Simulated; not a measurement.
# C2H5FGeSi: comparison of dispersion corrections in Python

Aim: a comparison of dispersion corrections, for C2H5FGeSi, run from a script. SMILES: C#[C][GeH2][SiH2]F.

All numbers are computed with an electronic-structure code, driven from Python. The levels of theory stand in the script.

### Step 1. The system

Bond lengths: C1–C2 1.205 Å, C2–Ge3 1.893 Å, Ge3–Si4 2.313 Å, Si4–F5 1.686 Å, C1–H6 1.058 Å, Ge3–H7 1.550 Å, Ge3–H8 1.550 Å, Si4–H9 1.470 Å, Si4–H10 1.470 Å. Angles: C1–C2–Ge3 179.9°, C2–C1–H6 180.0°, C2–Ge3–Si4 109.2°, C2–Ge3–H7 109.5°, C2–Ge3–H8 109.5°, Si4–Ge3–H7 109.5°, Si4–Ge3–H8 109.5°, H7–Ge3–H8 109.7°, Ge3–Si4–F5 109.4°, Ge3–Si4–H9 109.4°, Ge3–Si4–H10 109.4°, F5–Si4–H9 109.5°, F5–Si4–H10 109.5°, H9–Si4–H10 109.6°.

Input file c2h5fgesi.xyz:

```xyz
10

C     2.12920    1.42230   -1.06720
C     1.47970    0.70170   -0.35220
Ge    0.45760   -0.43020    0.76990
Si   -1.70840   -0.54260   -0.03290
F    -2.38090    1.00350   -0.04900
H     2.69940    2.05510   -1.69510
H     0.44590    0.14300    2.20990
H     1.08020   -1.84950    0.77870
H    -1.69450   -1.08570   -1.39920
H    -2.50820   -1.41760    0.83710
```

### Step 2. The code

run_disp.py

```python
"""Dispersion corrections for C2H5FGeSi."""

from dataclasses import dataclass

import dft


@dataclass
class Settings:
    basis: str = "def2-SVP"


settings = Settings()


def main() -> None:
    system = dft.Crystal.molecule_from_extxyz("c2h5fgesi.xyz")

    calculation = system.calculation()
    calculation = calculation.basis(gaussian=settings.basis)
    calculation = calculation.accuracy("medium")
    for name in ["b3lyp", "pbe"]:
        for correction in ("d3bj", "d4"):
            data = calculation.functional(name, dispersion=correction).run(threads=1).report
            print(f"{name:8s} {correction:5s} total {data['free_energy_ev']:.5f} eV, of which dispersion {1000 * data['dispersion']['energy']['ev']:.2f} meV")


if __name__ == "__main__":
    main()
```

### Step 3. The input behind the calls

The engine receives this input (first run):

```yaml
crystal:
  periodic: [false, false, false]
  atoms:
    - { symbol: C, position_ang: [2.1292, 1.4223, -1.0672] }
    - { symbol: C, position_ang: [1.4797, 0.7017, -0.3522] }
    - { symbol: Ge, position_ang: [0.4576, -0.4302, 0.7699] }
    - { symbol: Si, position_ang: [-1.7084, -0.5426, -0.0329] }
    - { symbol: F, position_ang: [-2.3809, 1.0035, -0.049] }
    - { symbol: H, position_ang: [2.6994, 2.0551, -1.6951] }
    - { symbol: H, position_ang: [0.4459, 0.143, 2.2099] }
    - { symbol: H, position_ang: [1.0802, -1.8495, 0.7787] }
    - { symbol: H, position_ang: [-1.6945, -1.0857, -1.3992] }
    - { symbol: H, position_ang: [-2.5082, -1.4176, 0.8371] }
accuracy: medium
basis:
  gaussian:
    orbitals: def2-SVP
hamiltonian:
  xc: b3lyp
  dispersion: d3bj
```

### Step 4. The run

Command:

```bash
> python run_disp.py
```

Log:

```text
b3lyp    d3bj  total -69256.39909 eV, of which dispersion -405.73 meV
b3lyp    d4    total -69256.35245 eV, of which dispersion -359.09 meV
pbe      d3bj  total -69236.05057 eV, of which dispersion -217.03 meV
pbe      d4    total -69236.05502 eV, of which dispersion -221.48 meV
```

Wall time 21 s (1 thread of Arm Neoverse V1, shared host); peak memory 0.29 GiB.

### Step 5. Inputs of later runs

The engine's inputs for the other runs:

Run 2, against run 1:

```diff
@@ -20 +20 @@
-  dispersion: d3bj
+  dispersion: d4
```

Run 3, against run 1:

```diff
@@ -19 +19 @@
-  xc: b3lyp
+  xc: pbe
```

Run 4, against run 1:

```diff
@@ -19,2 +19,2 @@
-  xc: b3lyp
-  dispersion: d3bj
+  xc: pbe
+  dispersion: d4
```

### Step 6. Run by run

The 4 runs, in the order started:

```
run  functional  dispersion  energy (eV)  SCF cycles  CPU time (s)
  1       b3lyp        d3bj  -69256.3991          17           6.6
  2       b3lyp          d4  -69256.3525          17           6.4
  3         pbe        d3bj  -69236.0506          17           3.5
  4         pbe          d4  -69236.0550          17           3.6
```

Totals under unlike functionals or potentials can't be compared directly.

### Step 7. Outcome

| quantity | value |
| --- | --- |
| dispersion energy | -405.73 to -217.03 meV |
| runs compared | 4 |

**Reading.** The dispersion term depends on the functional it is damped for, so it isn't a property of the molecule alone. All 4 runs converged. Notes:
- The geometry is a force-field or estimated start, not a minimum of this method, and the basis set is short of its limit. D4 holds the three-body term, and d3bj doesn't.
- b3lyp holds the VWN-RPA fit, as in Gaussian; the form of ORCA and Turbomole is b3lyp5.
